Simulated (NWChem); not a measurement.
Two isomers of C4H7Cl, each optimised at PBE0/def2-SVP with NWChem. For one or both, no frequency run checked for a minimum.

A: CC(C)=CCl
B: C[C@@H]1C[C@H]1Cl

### Question
Which is lower in energy, by how much, and how do their other properties compare?

### Answer
A is lower by 6.3 kcal/mol in electronic energy.
```tsv
	A	B
highest occupied level (eV)	-6.74	-7.50
orbital gap (eV)	7.11	8.80
dipole (D)	1.85	1.93
```
